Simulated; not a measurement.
# Zn24CO26 slab, Zn24O24 slab: relaxing the atoms and phonons

Aim: for Zn24CO26 slab, Zn24O24 slab, 3 runs in a chain (relaxing the atoms and phonons).

Computed with an electronic-structure code (DFT PBE+D3(BJ), scalar-relativistic, plane waves, PAW, unless a step's input says otherwise).

## 1. The starting structure

The structure is monoclinic, space group Pm (No. 6). The conventional cell has a = 5.207 Å, b = 9.750 Å, c = 36.000 Å, α = 90.00°, β = 90.00°, γ = 90.00°. Around Zn (site symmetry m) lie 3 O at 1.97 to 1.99 Å. O (site symmetry m) is surrounded by 3 Zn at 1.97 to 1.99 Å. Zn (site symmetry 1) has 3 O at 1.97 to 1.99 Å in its first shell of neighbours. O (site symmetry 1) is surrounded by 3 Zn at 1.97 to 1.99 Å. Zn (site symmetry 1) has 4 O at 1.97 to 1.99 Å in its first shell of neighbours. O (site symmetry 1) has 4 Zn at 1.97 to 1.99 Å in its first shell of neighbours. Around Zn (site symmetry m) lie 4 O at 1.97 to 1.99 Å. O (site symmetry m) has 4 Zn at 1.97 to 1.99 Å in its first shell of neighbours. Only part of the 35 independent sites is listed.

As a file:

```cif
data_structure
_symmetry_space_group_name_H-M 'Pm'
_symmetry_Int_Tables_number 6
_cell_length_a 5.2070
_cell_length_b 9.7500
_cell_length_c 36.0000
_cell_angle_alpha 90.000
_cell_angle_beta 90.000
_cell_angle_gamma 90.000
_cell_volume 1827.66
loop_
_atom_site_label
_atom_site_type_symbol
_atom_site_symmetry_multiplicity
_atom_site_Wyckoff_symbol
_atom_site_fract_x
_atom_site_fract_y
_atom_site_fract_z
_atom_site_occupancy
Zn1 Zn 1 a 0.00000 0.00000 0.83333 1
O1 O 1 a 0.61830 0.00000 0.83333 1
Zn2 Zn 2 c 0.00000 0.66667 0.83333 1
O2 O 2 c 0.61830 0.66667 0.83333 1
Zn3 Zn 2 c 0.50000 0.83333 0.80727 1
O3 O 2 c 0.11830 0.83333 0.80727 1
Zn4 Zn 1 b 0.50000 0.50000 0.80727 1
O4 O 1 b 0.11830 0.50000 0.80727 1
Zn5 Zn 2 c 0.00000 0.83333 0.75515 1
O5 O 2 c 0.61830 0.83333 0.75515 1
Zn6 Zn 1 b 0.00000 0.50000 0.75515 1
O6 O 1 b 0.61830 0.50000 0.75515 1
Zn7 Zn 1 a 0.50000 0.00000 0.72909 1
O7 O 1 a 0.11830 0.00000 0.72909 1
Zn8 Zn 2 c 0.50000 0.66667 0.72909 1
O8 O 2 c 0.11830 0.66667 0.72909 1
Zn9 Zn 1 a 0.00000 0.00000 0.67697 1
O9 O 1 a 0.61830 0.00000 0.67697 1
Zn10 Zn 2 c 0.00000 0.66667 0.67697 1
O10 O 2 c 0.61830 0.66667 0.67697 1
Zn11 Zn 2 c 0.50000 0.83333 0.65091 1
O11 O 2 c 0.11830 0.83333 0.65091 1
Zn12 Zn 1 b 0.50000 0.50000 0.65091 1
O12 O 1 b 0.11830 0.50000 0.65091 1
Zn13 Zn 2 c 0.00000 0.83333 0.59878 1
O13 O 2 c 0.61830 0.83333 0.59878 1
Zn14 Zn 1 b 0.00000 0.50000 0.59878 1
O14 O 1 b 0.61830 0.50000 0.59878 1
Zn15 Zn 1 a 0.50000 0.00000 0.57272 1
O15 O 1 a 0.11830 0.00000 0.57272 1
Zn16 Zn 2 c 0.50000 0.66667 0.57272 1
O16 O 2 c 0.11830 0.66667 0.57272 1
C1 C 1 a 0.11830 0.00000 0.53439 1
O17 O 1 a 0.90320 0.00000 0.52189 1
O18 O 1 a 0.33340 0.00000 0.52189 1
```

## 2. Relaxing the atoms: Zn24CO26 slab, no spin

input.yaml

```yaml
crystal:
  lattice:
    - [9.75, 0.0, 0.0]
    - [0.0, 5.207, 0.0]
    - [0.0, 0.0, 36.0]
  atoms:
    - { symbol: Zn, position: [0.0, 0.0, 0.1666666667] }
    - { symbol: O, position: [0.0, 0.3817, 0.1666666667] }
    - { symbol: Zn, position: [0.3333333333, 0.0, 0.1666666667] }
    - { symbol: O, position: [0.3333333333, 0.3817, 0.1666666667] }
    - { symbol: Zn, position: [0.6666666667, 0.0, 0.1666666667] }
    - { symbol: O, position: [0.6666666667, 0.3817, 0.1666666667] }
    - { symbol: Zn, position: [0.1666666667, 0.5, 0.1927276163] }
    - { symbol: O, position: [0.1666666667, 0.8817, 0.1927276163] }
    - { symbol: Zn, position: [0.5, 0.5, 0.1927276163] }
    - { symbol: O, position: [0.5, 0.8817, 0.1927276163] }
    - { symbol: Zn, position: [0.8333333333, 0.5, 0.1927276163] }
    - { symbol: O, position: [0.8333333333, 0.8817, 0.1927276163] }
    - { symbol: Zn, position: [0.1666666667, 0.0, 0.2448495156] }
    - { symbol: O, position: [0.1666666667, 0.3817, 0.2448495156] }
    - { symbol: Zn, position: [0.5, 0.0, 0.2448495156] }
    - { symbol: O, position: [0.5, 0.3817, 0.2448495156] }
    - { symbol: Zn, position: [0.8333333333, 0.0, 0.2448495156] }
    - { symbol: O, position: [0.8333333333, 0.3817, 0.2448495156] }
    - { symbol: Zn, position: [0.0, 0.5, 0.2709104653] }
    - { symbol: O, position: [0.0, 0.8817, 0.2709104653] }
    - { symbol: Zn, position: [0.3333333333, 0.5, 0.2709104653] }
    - { symbol: O, position: [0.3333333333, 0.8817, 0.2709104653] }
    - { symbol: Zn, position: [0.6666666667, 0.5, 0.2709104653] }
    - { symbol: O, position: [0.6666666667, 0.8817, 0.2709104653] }
    - { symbol: Zn, position: [0.0, 0.0, 0.3230323646] }
    - { symbol: O, position: [0.0, 0.3817, 0.3230323646] }
    - { symbol: Zn, position: [0.3333333333, 0.0, 0.3230323646] }
    - { symbol: O, position: [0.3333333333, 0.3817, 0.3230323646] }
    - { symbol: Zn, position: [0.6666666667, 0.0, 0.3230323646] }
    - { symbol: O, position: [0.6666666667, 0.3817, 0.3230323646] }
    - { symbol: Zn, position: [0.1666666667, 0.5, 0.3490933142] }
    - { symbol: O, position: [0.1666666667, 0.8817, 0.3490933142] }
    - { symbol: Zn, position: [0.5, 0.5, 0.3490933142] }
    - { symbol: O, position: [0.5, 0.8817, 0.3490933142] }
    - { symbol: Zn, position: [0.8333333333, 0.5, 0.3490933142] }
    - { symbol: O, position: [0.8333333333, 0.8817, 0.3490933142] }
    - { symbol: Zn, position: [0.1666666667, 0.0, 0.4012152135] }
    - { symbol: O, position: [0.1666666667, 0.3817, 0.4012152135] }
    - { symbol: Zn, position: [0.5, 0.0, 0.4012152135] }
    - { symbol: O, position: [0.5, 0.3817, 0.4012152135] }
    - { symbol: Zn, position: [0.8333333333, 0.0, 0.4012152135] }
    - { symbol: O, position: [0.8333333333, 0.3817, 0.4012152135] }
    - { symbol: Zn, position: [0.0, 0.5, 0.4272761632] }
    - { symbol: O, position: [0.0, 0.8817, 0.4272761632] }
    - { symbol: Zn, position: [0.3333333333, 0.5, 0.4272761632] }
    - { symbol: O, position: [0.3333333333, 0.8817, 0.4272761632] }
    - { symbol: Zn, position: [0.6666666667, 0.5, 0.4272761632] }
    - { symbol: O, position: [0.6666666667, 0.8817, 0.4272761632] }
    - { symbol: C, position: [0.0, 0.8817, 0.4656094965] }
    - { symbol: O, position: [0.0, 1.0967950643, 0.4781094965] }
    - { symbol: O, position: [0.0, 0.6666049357, 0.4781094965] }
scf:
  occupations: { method: gaussian, width: 0.02 }
output:
  forces: true
  write_density: true
  write_potential: true
  elf: true
  volumetric_format: npy
hamiltonian:
  xc: pbe
  dispersion: d3bj
kpoints:
  mp_grid: { grid: [2, 4, 1] }
efield:
  axis: 3
  dipole_correction: true
relax:
  f_tol: 0.01
  max_steps: 80
  constraints:
    - { sites: [0, 1, 2, 3, 4, 5, 6, 7, 8, 9, 10, 11, 12, 13, 14, 15, 16, 17, 18, 19, 20, 21, 22, 23] }
```

Started as:

```console
$ dft run input.yaml --threads 8 --pin off --max-ram 16384MiB --backend cpu --events-out ev --progress --plain --runs-dir out
```

Log:

```text
Warning: RAYON_NUM_THREADS=8 ignored (pool sized by the plan → 8); use --threads N
Engine: dft, aarch64-unknown-linux-gnu
Pseudopotentials: kind: paw
Pseudopotential: Zn, paw, valence charge 12, recommended cutoff 420 eV (normal), Zn.paw
Pseudopotential: O, paw, valence charge 6, recommended cutoff 420 eV (normal), O.paw
Pseudopotential: C, paw, valence charge 4, recommended cutoff 420 eV (normal), C.paw
Functional definition: PBE
  parameter kappa = 0.804
  parameter beta = 0.06672455060314922
  exchange = pbe_x(kappa = kappa, mu = beta*pi^2/3)
  correlation = pbe_c(beta = beta)
Crystal: 51 atoms, lattice volume = 1827.657 Å³
Basis set: ecut = 420 eV, 35761 PW (Γ), exchange–correlation on 144×72×486 points (8 copies of the dense FFT grid, shifted against one another)
Bands: 275, of which v1, the nominal top of the filled ones, is band 224 counted from 1 (223 counted from 0)
Symmetry: 2 space group operations
Space group: Pm (ITA 6), of the structure as read, at distance tolerance 1.2e-4 Å
k-points: 6 of 8 (time reversal used)
Non-local potential: Zn, projectors of the file, l = 0: 2, l = 1: 2, l = 2: 3, l = 3: 1
Non-local potential: O, projectors of the file, l = 0: 2, l = 1: 2, l = 2: 1
Non-local potential: C, projectors of the file, l = 0: 2, l = 1: 2, l = 2: 1
PAW form: soft (Blöchl's): semilocal exchange-correlation on the pseudo side does not see the compensation charge
PAW one-centre angular grid: Zn, 590 points (default); XC on 64 Gauss nodes
PAW one-centre angular grid: O, 110 points (default); XC on 64 Gauss nodes
PAW one-centre angular grid: C, 110 points (default); XC on 64 Gauss nodes
Initial density: superposition of atomic densities (neutral atoms: chi_scale 0, normalization atom), corrected by the library's trained network
Initial wavefunctions: pseudopotential atomic-orbital guess
Functional: x = pbe(κ = 0.804, μ = 0.2195149727645171), c = pbe(β = 0.06672455060314922)
SCF iter   1: F=—  HF=-94670.715501 eV  |F-HF|=—  |Δ(HF+E_count)|=         —  Δρ=2.01e-3  dr2=1.30e-1  ethr=1.77e-3  p=-0.451 e·Å  D=-4.46e-2 V/Å  ΔV_dip=1.61 eV  dr2_dipole=1.10e-2  V_vac-E_F(+/−)=6.31/4.70 eV  ⟨swp⟩=8.0  Hψ=8622  notcnv=0  defer=133
efield: sawtooth ramp at fractional position 0.7724 (placed from the atoms, in the widest stretch of the axis that holds none; the zero of the levels goes with the place), width 0.1000; the density the first Hamiltonian is built on has a dipole p = -0.451 e·Å; the dipole correction subtracts the counter field D = -4.46e-2 V/Å, which shifts the + side's vacuum level by +1.61 eV against the − side's; the planar-averaged density in the ramp window peaks in size at 1.6e-6 e/Å³
preconditioner: auto → Resta (q_TF=auto, 2.158 Å⁻¹)  ε∞=3.4  [insulator: Δε(μ)=0.587 eV  Ē_g=11.933 eV  σ=0.020 eV  W_gap=1.00  n_scr=308 (ndim 8)  ℏωp=18.4 eV  f_vac=0.648  D(μ)=0.00/eV (n_scr^D=0)  ε∞_Penn≈3.4  vacuum switching on, ρ_ref=1.0e-2 e/Å³]
SCF iter   2: F=—  HF=-94670.681036 eV  |F-HF|=—  |Δ(HF+E_count)|=   3.45e-2  Δρ=1.15e-3  dr2=1.90e-2  ethr=2.90e-5  p=-0.540 e·Å  D=-5.35e-2 V/Å  ΔV_dip=1.93 eV  dr2_dipole=2.01e-4  V_vac-E_F(+/−)=6.55/4.62 eV  ⟨swp⟩=3.0  Hψ=3330  notcnv=0  defer=261
SCF iter   3: F=—  HF=-94670.678752 eV  |F-HF|=—  |Δ(HF+E_count)|=   2.28e-3  Δρ=4.52e-4  dr2=4.92e-3  ethr=4.25e-6  p=-0.554 e·Å  D=-5.48e-2 V/Å  ΔV_dip=1.97 eV  dr2_dipole=5.40e-5  V_vac-E_F(+/−)=6.61/4.64 eV  ⟨swp⟩=3.0  Hψ=2784  notcnv=0  defer=261
SCF iter   4: F=—  HF=-94670.678836 eV  |F-HF|=—  |Δ(HF+E_count)|=   8.38e-5  Δρ=2.01e-4  dr2=6.32e-4  ethr=1.10e-6  p=-0.565 e·Å  D=-5.59e-2 V/Å  ΔV_dip=2.01 eV  dr2_dipole=1.30e-8  V_vac-E_F(+/−)=6.63/4.62 eV  ⟨swp⟩=3.0  Hψ=2779  notcnv=0  defer=261
SCF iter   5: F=—  HF=-94670.679970 eV  |F-HF|=—  |Δ(HF+E_count)|=   1.13e-3  Δρ=8.94e-5  dr2=1.33e-4  ethr=1.41e-7  p=-0.565 e·Å  D=-5.60e-2 V/Å  ΔV_dip=2.02 eV  dr2_dipole=5.22e-7  V_vac-E_F(+/−)=6.64/4.62 eV  ⟨swp⟩=2.0  Hψ=2733  notcnv=0  defer=261
[... 85 lines left out ...]
  atom  43  Zn     0.00000000     0.00953284    -0.00135991
  atom  44  O      0.00000000     0.00250528     0.00522440
  atom  45  Zn    -0.00080670    -0.00484778    -0.00309196
  atom  46  O      0.00004919     0.00231575     0.00098295
  atom  47  Zn     0.00080670    -0.00484778    -0.00309196
  atom  48  O     -0.00004919     0.00231575     0.00098295
  atom  49  C      0.00000000    -0.00146935    -0.00311411
  atom  50  O      0.00000000    -0.00424815    -0.00026675
  atom  51  O      0.00000000    -0.00249398    -0.00052861
  max |Σ_I F_I| component: 5.36e-5 eV/Å
--- Band table (eV; the first three rows and the last of 6) ---
[... 4 lines left out ...]
--- Relaxed structure (8 steps of the walk, 8 accepted, 0 SCFs on fresh bases) ---
  F+E_penalty+E_count = -94672.21246612 eV   max|allowed force component| = 9.533e-3 eV/Å
  atoms:
    - { symbol: Zn, position: [0.0, 0.0, 0.16666666670000002] }
    - { symbol: O, position: [0.0, 0.3817, 0.16666666670000002] }
    - { symbol: Zn, position: [0.3333333333, 0.0, 0.16666666670000002] }
    - { symbol: O, position: [0.3333333333, 0.3817, 0.16666666670000002] }
    - { symbol: Zn, position: [0.6666666667, 0.0, 0.16666666670000002] }
    - { symbol: O, position: [0.6666666667, 0.3817, 0.16666666670000002] }
    - { symbol: Zn, position: [0.1666666667, 0.5, 0.19272761630000002] }
    - { symbol: O, position: [0.1666666667, 0.8816999999999999, 0.19272761630000002] }
    - { symbol: Zn, position: [0.5, 0.5, 0.19272761630000002] }
    - { symbol: O, position: [0.5, 0.8816999999999999, 0.19272761630000002] }
    - { symbol: Zn, position: [0.8333333332999999, 0.5, 0.19272761630000002] }
    - { symbol: O, position: [0.8333333332999999, 0.8816999999999999, 0.19272761630000002] }
    - { symbol: Zn, position: [0.1666666667, 0.0, 0.2448495156] }
    - { symbol: O, position: [0.1666666667, 0.3817, 0.2448495156] }
    - { symbol: Zn, position: [0.5, 0.0, 0.2448495156] }
    - { symbol: O, position: [0.5, 0.3817, 0.2448495156] }
    - { symbol: Zn, position: [0.8333333332999999, 0.0, 0.2448495156] }
    - { symbol: O, position: [0.8333333332999999, 0.3817, 0.2448495156] }
    - { symbol: Zn, position: [0.0, 0.5, 0.2709104653] }
    - { symbol: O, position: [0.0, 0.8816999999999999, 0.2709104653] }
    - { symbol: Zn, position: [0.3333333333, 0.5, 0.2709104653] }
    - { symbol: O, position: [0.3333333333, 0.8816999999999999, 0.2709104653] }
    - { symbol: Zn, position: [0.6666666667, 0.5, 0.2709104653] }
    - { symbol: O, position: [0.6666666667, 0.8816999999999999, 0.2709104653] }
    - { symbol: Zn, position: [0.0, 0.002023409344474217, 0.3230027223799172] }
    - { symbol: O, position: [0.0, 0.38263205440633785, 0.3234068933992516] }
    - { symbol: Zn, position: [0.33623299627594605, 0.0018748311496301021, 0.3233695421708813] }
    - { symbol: O, position: [0.33183272284439175, 0.3845708819687174, 0.32398401138453975] }
    - { symbol: Zn, position: [0.6637670037240537, 0.0018748311496301021, 0.3233695421708813] }
    - { symbol: O, position: [0.6681672771556082, 0.3845708819687174, 0.32398401138453975] }
    - { symbol: Zn, position: [0.16313882461490517, 0.5027461170266205, 0.3503545299604512] }
    - { symbol: O, position: [0.16711931061595756, 0.8829308313587397, 0.3483574709029036] }
    - { symbol: Zn, position: [0.5, 0.5047266085256343, 0.34908195108422113] }
    - { symbol: O, position: [0.5, 0.8855870092763752, 0.35070783385775534] }
    - { symbol: Zn, position: [0.8368611753850949, 0.5027461170266205, 0.3503545299604512] }
    - { symbol: O, position: [0.8328806893840422, 0.8829308313587397, 0.3483574709029036] }
    - { symbol: Zn, position: [0.17974175096047293, 0.008229781372551528, 0.3999544644807272] }
    - { symbol: O, position: [0.1618649654301076, 0.38484967724200503, 0.40347593607298393] }
    - { symbol: Zn, position: [0.5, 0.0015124576901101923, 0.4061266387660975] }
    - { symbol: O, position: [0.5, 0.38382166933892403, 0.4030161113171815] }
    - { symbol: Zn, position: [0.820258249039527, 0.008229781372551528, 0.3999544644807272] }
    - { symbol: O, position: [0.8381350345698924, 0.38484967724200503, 0.40347593607298393] }
    - { symbol: Zn, position: [0.0, 0.4318252414414072, 0.43820544651167176] }
    - { symbol: O, position: [0.0, 0.8864389954542545, 0.4218283649709115] }
    - { symbol: Zn, position: [0.3303396045927672, 0.5338683886528814, 0.4210312262224903] }
    - { symbol: O, position: [0.3313181238017011, 0.8884391699268067, 0.4286884539868078] }
    - { symbol: Zn, position: [0.6696603954072328, 0.5338683886528814, 0.4210312262224903] }
    - { symbol: O, position: [0.6686818761982988, 0.8884391699268067, 0.4286884539868078] }
    - { symbol: C, position: [0.0, 0.9115287209865065, 0.459967689623661] }
    - { symbol: O, position: [0.0, 1.13427589241314, 0.4737573453207942] }
    - { symbol: O, position: [0.0, 0.7015423463282949, 0.4776758421063639] }
```

It took 6.5 min on 8 threads of Arm Neoverse V2, shared host; peak memory 13 GiB.

Relaxation path:

| step | E - E(step 1) (eV/cell) | largest force component (eV/Å) |
| --- | --- | --- |
| 1 | 0.0000 | 4.1159 |
| 2 | -0.8134 | 1.4250 |
| 3 | -1.3075 | 0.7873 |
| 4 | -1.4579 | 1.4201 |
| 5 | -1.5185 | 0.3721 |
| 6 | -1.5307 | 0.0958 |
| 7 | -1.5323 | 0.0205 |
| 8 | -1.5325 | 0.0095 |

Step 1 is the start.

A dipole layer in the vacuum cancels the field that periodic copies would set up if the slab's two faces differ.

Atoms 1, 2, 3, 4, 5, 6, 7, 8, 9, 10, 11, 12, 13, 14, 15, 16, 17, 18, 19, 20, 21, 22, 23, 24 (counted from 1; the input counts from 0) are held at their places.

Density in a lattice plane of the grid's cell (edges 5.21 and 36.00 Å, at 0.000 of the third edge), which holds Zn and O and C.

Values in e/Å³, 12 rows by 6 columns:
```
 0.00  0.00  0.00  0.00  0.00  0.00
 0.00  0.00  0.00  0.00  0.00  0.00
 0.00  0.00  0.00  0.00  0.00  0.00
 0.00  0.00  0.00  0.00  0.00  0.00
 0.00  0.00  0.00  0.00  0.00  0.00
 0.11  0.30  0.03  0.05  0.60  0.20
 1.82  0.08  0.37  0.51  0.19  5.50
10.81  0.51  3.80  1.21  0.06  0.36
 0.39  0.05  0.16  0.78  0.20  0.73
46.22  0.70  6.04  1.86  0.06  0.53
 0.00  0.00  0.00  0.00  0.00  0.00
 0.00  0.00  0.00  0.00  0.00  0.00
```
Columns run along the first of these edges and rows up along the second, over one cell in 6 and 12 even steps from the bottom left corner. Atoms in the plane (fractional): Zn at (0.00, 0.17), O at (0.38, 0.17), Zn at (0.50, 0.27), O at (0.88, 0.27), Zn at (0.00, 0.32), O at (0.38, 0.32), Zn at (0.43, 0.44), O at (0.89, 0.42), C at (0.91, 0.46), O at (0.13, 0.47), O at (0.70, 0.48).

ELF in the same plane.

Ten even steps from ' ' (0.00) to '@' (0.88):
```
            
            
            
            
            
            
            
            
            
--@@..::@@++
++**..  --++
**      ..##
....**--    
....##::  --
**  ......%%
....--..    
  ::@@@@  ..
            
            
            
```
Columns run along the first of these edges and rows up along the second, over one cell in 6 and 20 even steps from the bottom left corner. Atoms in the plane (fractional): Zn at (0.00, 0.17), O at (0.38, 0.17), Zn at (0.50, 0.27), O at (0.88, 0.27), Zn at (0.00, 0.32), O at (0.38, 0.32), Zn at (0.43, 0.44), O at (0.89, 0.42), C at (0.91, 0.46), O at (0.13, 0.47), O at (0.70, 0.48).

Both are smooth fields of the valence electrons: close to the nuclei they are not physical.

The highest ELF values outside the cores: 0.90 beside O, off the lines to its neighbours, 0.6 Å from O; 0.87 on the O–Zn line, 0.6 Å from O; 0.87 on the C–O line, 0.6 Å from C.

[end of part 1 of 2]
